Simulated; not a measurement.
# BP: a single-point run

The task is a single-point run on BP. The structure is shown as the input types it. The cell is built on a prototype (rocksalt) and needn't be the phase found in nature.

Computed with an electronic-structure code (density functional or hybrid calculation with the settings of its input, plane waves (as first typed), unless a step's input says otherwise).

## Step 1: The starting structure

Symmetry: Fm-3m, No. 225, cubic system. The conventional cell has a = 4.311 Å, b = 4.311 Å, c = 4.311 Å, α = 90.00°, β = 90.00°, γ = 90.00°. B (site symmetry m-3m) has 6 P at 2.16 Å as nearest neighbours. P (site symmetry m-3m) is surrounded by 6 B at 2.16 Å.

Structure file:

```cif
data_structure
_symmetry_space_group_name_H-M 'Fm-3m'
_symmetry_Int_Tables_number 225
_cell_length_a 4.3108
_cell_length_b 4.3108
_cell_length_c 4.3108
_cell_angle_alpha 90.000
_cell_angle_beta 90.000
_cell_angle_gamma 90.000
_cell_volume 80.11
loop_
_atom_site_label
_atom_site_type_symbol
_atom_site_symmetry_multiplicity
_atom_site_Wyckoff_symbol
_atom_site_fract_x
_atom_site_fract_y
_atom_site_fract_z
_atom_site_occupancy
B1 B 4 a 0.00000 0.00000 0.00000 1
P1 P 4 b 0.50000 0.00000 0.00000 1
```

## Step 2: Input and run

The input, input.yaml:

```yaml
crystal:
  lattice:
    - [0.0, 2.1554244777, 2.1554244777]
    - [2.1554244777, 0.0, 2.1554244777]
    - [2.1554244777, 2.1554244777, 0.0]
  atoms:
    - { symbol: B, position: [0.0, 0.0, 0.0] }
    - { symbol: P, position: [0.5, 0.5, 0.5] }
kpoints:
  mp_grid: { grid: [8, 8, 8] }
hamiltonian:
  xc: pbesol
scf:
  occupations: { method: fermi_dirac, width: 0.02 }
  n_extra_bands: 4
  convergence: { dr2_threshold: 0.0 }
  max_iter: 69
output:
  forces: true
  stress: true
  eigenvalues: true
```

The run is started by

```
$ dft run input.yaml --threads 4 --pin off --max-ram 3686MiB --backend cpu --events-out ev --progress --plain --runs-dir out
```

Q: Will this input give a usable result? If not, why, and what should change?

Nothing was computed: the input was turned down at the start. It says: «invalid value for `scf.convergence.dr2_threshold`: must be finite and > 0; got 0 eV»

Look at the input: scf.convergence.dr2_threshold is 0.0. A value lies outside the range that the key allows.

The cure: delete scf.convergence.dr2_threshold (the default then holds).

Timing: the run behind this (2 atoms in its input) lasted 0.01 s of wall time on 4 threads (processor not recorded). The program was a development build.
